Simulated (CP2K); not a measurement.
# SnH2I (SMILES [SnH2][I]) at PM6

Aim: the vertical doublet–quartet gap of SnH2I at PM6, from 2 runs. 

The calculation is run with CP2K 2026.2.

7 further runs of the same task are left out: 3 that didn't finish, 4 set aside as unsound or not needed.

**1. The structure to begin with**

The species is SnH2I (4 atoms), meant as a doublet with charge 0. As SMILES, `[SnH2][I]`. The shape comes from GFN2-xTB, which is rough for such elements, and wasn't checked as a minimum.

Bond lengths: Sn1–I2 2.701 Å, Sn1–H3 1.923 Å, Sn1–H4 1.923 Å. Angles: I2–Sn1–H3 101.4°, I2–Sn1–H4 101.4°, H3–Sn1–H4 105.2°.

**2. Energy and forces at PM6**

The input, molecule.xyz:

```xyz
4

Sn    -0.625450    -0.219580     0.317940
I      1.579860     0.955590     1.344330
H     -1.089000     1.007520    -1.087660
H      0.134590    -1.743530    -0.574610
```

The input, job.inp:

```
&GLOBAL
  PROJECT job
  RUN_TYPE ENERGY_FORCE
  PRINT_LEVEL MEDIUM
&END GLOBAL

&FORCE_EVAL
  METHOD Quickstep
  &DFT
    MULTIPLICITY 2
    UNRESTRICTED_KOHN_SHAM T
    &QS
      METHOD PM6
      EPS_DEFAULT 1.0E-10
      &SE
        &COULOMB
          CUTOFF [angstrom] 50
          RC_RANGE [angstrom] 0
        &END COULOMB
        &EXCHANGE
          CUTOFF [angstrom] 50
          RC_RANGE [angstrom] 0
        &END EXCHANGE
      &END SE
    &END QS
    &POISSON
      PERIODIC NONE
      POISSON_SOLVER ANALYTIC
    &END POISSON
    &SCF
      SCF_GUESS ATOMIC
      EPS_SCF 1.0E-07
      MAX_SCF 30
      &OT
        MINIMIZER DIIS
        PRECONDITIONER FULL_ALL
      &END OT
      &OUTER_SCF
        EPS_SCF 1.0E-07
        MAX_SCF 8
      &END OUTER_SCF
    &END SCF
    &PRINT
      &MOMENTS
        PERIODIC F
        REFERENCE COM
        MAX_MOMENT 1
      &END MOMENTS
      &MO_CUBES
        NLUMO 3
        NHOMO -1
        WRITE_CUBE F
      &END MO_CUBES
      &HIRSHFELD OFF
      &END HIRSHFELD
    &END PRINT
  &END DFT
  &SUBSYS
    &CELL
      ABC 12.7 12.8 12.4
      PERIODIC NONE
    &END CELL
    &TOPOLOGY
      COORD_FILE_NAME molecule.xyz
      COORD_FILE_FORMAT XYZ
      &CENTER_COORDINATES
      &END CENTER_COORDINATES
    &END TOPOLOGY
  &END SUBSYS
  &PRINT
    &FORCES ON
    &END FORCES
  &END PRINT
&END FORCE_EVAL
```

Launch:

```bash
$ OMP_NUM_THREADS=1 cp2k.psmp -i job.inp -o job.out
```

Output (excerpt; [...] marks lines left out):

```text
CP2K| version string:                                       CP2K version 2026.2
[...]
 GLOBAL| Method name                                                        CP2K
[...]
 GLOBAL| Run type                                                   ENERGY_FORCE
[...]
                             - Atoms:                                          4
[...]
                             - Spherical basis functions:                     15
[...]
 Number of electrons:                                                          7
[...]
     1 OT DIIS     0.15E+00    0.0     0.13766618       -11.4004281305 -1.14E+01
[...]
    21 OT DIIS     0.15E+00    0.0     0.00000007       -12.8064639761 -1.61E-12
  *** SCF run converged in    21 steps ***
  Core-core repulsion energy [eV]:                            233.56799858771853
  Core Hamiltonian energy [eV]:                              -554.86419659854585
  Two-electron integral energy [eV]:                          -54.37081817817337
  Electronic energy [eV]:                                    -582.04960568763249
  Total energy [eV]:                                         -348.48160709991402
  Atomic reference energy [eV]:                               350.71818709837669
  Heat of formation [kcal/mol]:                                51.57676412083458
[...]
 SE_DIPOLE| Moment [Debye]          2.16511912       1.33742298       1.98848109
 SE_DIPOLE| Derivative [a.u.]       0.00000000       0.00000000       0.00000000
 *** WARNING in qs_scf_post_se.F:140 :: Printing of MO cube files not ***
 *** implemented for Semi-Empirical method.                           ***
 ENERGY| Total FORCE_EVAL ( QS ) energy [hartree]            -12.806463976140687
 FORCES| Atomic forces [hartree/bohr]
 FORCES|   Atom     x               y               z               |f|
 FORCES|      1  1.79587469E-02 -5.09399423E-03 -7.02497012E-02   7.26875910E-02
 FORCES|      2 -1.08654938E-03  2.08541492E-04  3.81818748E-03   3.97525279E-03
 FORCES|      3  6.86768021E-03 -3.20007773E-02  3.96295225E-02   5.13976054E-02
 FORCES|      4 -2.37398777E-02  3.68862301E-02  2.68019912E-02   5.14054714E-02
 FORCES| Sum    -1.24900090E-16 -2.77555756E-17 -6.93889390E-17
 FORCES| Total atomic force                                       1.45551466E-16
[...]
```

Run time: 2.5 s. Hardware: 1 thread of AMD EPYC 7R43 (Zen 3), shared host; peak memory 0.18 GiB.

**3. The quartet, same level**

molecule.xyz is that of step 2.

The input, run.inp:

```
&GLOBAL
 PROJECT run
 RUN_TYPE ENERGY_FORCE
 PRINT_LEVEL MEDIUM
&END GLOBAL
&FORCE_EVAL
 METHOD QUICKSTEP
 &DFT
  MULTIPLICITY 4
  UKS T
  &QS
   METHOD PM6
   EPS_DEFAULT 1.0E-10
   &SE
    &COULOMB
     CUTOFF [angstrom] 50
     RC_RANGE [angstrom] 0
    &END COULOMB
    &EXCHANGE
     CUTOFF [angstrom] 50
     RC_RANGE [angstrom] 0
    &END EXCHANGE
   &END SE
  &END QS
  &POISSON
   PERIODIC NONE
   POISSON_SOLVER ANALYTIC
  &END POISSON
  # SCF settings
  &SCF
   SCF_GUESS ATOMIC
   EPS_SCF 1.0E-07
   MAX_SCF 50
   &OT
    MINIMIZER CG
    PRECONDITIONER FULL_ALL
   &END OT
   &OUTER_SCF
    EPS_SCF 1.0E-07
    MAX_SCF 5
   &END OUTER_SCF
  &END SCF
  # extra output
  &PRINT
   &MOMENTS
    PERIODIC F
    REFERENCE COM
    MAX_MOMENT 1
   &END MOMENTS
   &MO_CUBES
    NLUMO 1
    NHOMO -1
    WRITE_CUBE F
   &END MO_CUBES
   &HIRSHFELD OFF
   &END HIRSHFELD
  &END PRINT
 &END DFT
 &SUBSYS
  &CELL
   ABC 12.7 12.8 12.4
   PERIODIC NONE
  &END CELL
  &TOPOLOGY
   COORD_FILE_NAME molecule.xyz
   COORD_FILE_FORMAT XYZ
   &CENTER_COORDINATES
   &END CENTER_COORDINATES
  &END TOPOLOGY
 &END SUBSYS
 # extra output
 &PRINT
  &FORCES ON
  &END FORCES
 &END PRINT
&END FORCE_EVAL
```

Launch:

```bash
$ OMP_NUM_THREADS=1 cp2k.psmp -i run.inp -o run.out
```

Output (excerpt; [...] marks lines left out):

```text
CP2K| version string:                                       CP2K version 2026.2
[...]
 GLOBAL| Method name                                                        CP2K
[...]
 GLOBAL| Run type                                                   ENERGY_FORCE
[...]
                             - Atoms:                                          4
[...]
                             - Spherical basis functions:                     15
[...]
 Number of electrons:                                                          8
[...]
     1 OT CG       0.15E+00    0.0     0.14959489       -11.4950394834 -1.15E+01
[...]
    15 OT CG       0.10E+01    0.0     0.00000009       -12.7044034875 -7.78E-12
  *** SCF run converged in    15 steps ***
  Core-core repulsion energy [eV]:                            233.56799858771853
  Core Hamiltonian energy [eV]:                              -537.31248471001948
  Two-electron integral energy [eV]:                          -83.91982769139658
  Electronic energy [eV]:                                    -579.27239855571781
  Total energy [eV]:                                         -345.70439996799922
  Atomic reference energy [eV]:                               350.71818709837669
  Heat of formation [kcal/mol]:                               115.62068709963499
[...]
 SE_DIPOLE| Moment [Debye]         -1.90492893      -0.78056799       0.36966923
 SE_DIPOLE| Derivative [a.u.]       0.00000000       0.00000000       0.00000000
 *** WARNING in qs_scf_post_se.F:140 :: Printing of MO cube files not ***
 *** implemented for Semi-Empirical method.                           ***
 ENERGY| Total FORCE_EVAL ( QS ) energy [hartree]            -12.704403487539754
 FORCES| Atomic forces [hartree/bohr]
 FORCES|   Atom     x               y               z               |f|
 FORCES|      1  6.23983192E-03 -1.04633214E-02 -7.06992315E-02   7.17411871E-02
 FORCES|      2  9.93412758E-03  6.09649278E-03  8.88814052E-03   1.46578701E-02
 FORCES|      3  5.41018678E-03 -2.81488419E-02  3.65509493E-02   4.64499658E-02
 FORCES|      4 -2.15841463E-02  3.25156705E-02  2.52601416E-02   4.64889121E-02
 FORCES| Sum     2.77555756E-17 -6.93889390E-17 -9.71445147E-17
 FORCES| Total atomic force                                       1.22565303E-16
[...]
```

Run time: 3 s. Hardware: 1 thread of AMD EPYC 7R43 (Zen 3), shared host; peak memory 0.18 GiB.

**4. What came out**

At PM6:

| quantity | value |
| --- | --- |
| doublet: total energy | -12.80646 Eh |
| doublet: dipole moment | 3.23 D |
| doublet: heat of formation at this unrelaxed shape | 51.6 kcal/mol |
| doublet: largest force on an atom | 3.738 eV/Å |
| quartet: total energy | -12.70440 Eh |
| quartet: dipole moment | 2.09 D |
| quartet: heat of formation at this unrelaxed shape | 115.6 kcal/mol |
| quartet: largest force on an atom | 3.689 eV/Å |
| vertical energy of the quartet above the doublet | 2.777 eV |

What this shows: At this shape the quartet lies 2.78 eV (64 kcal/mol) above the doublet. The largest force (doublet) is 3.74 eV/Å: the shape isn't a stationary point for this species at this level.
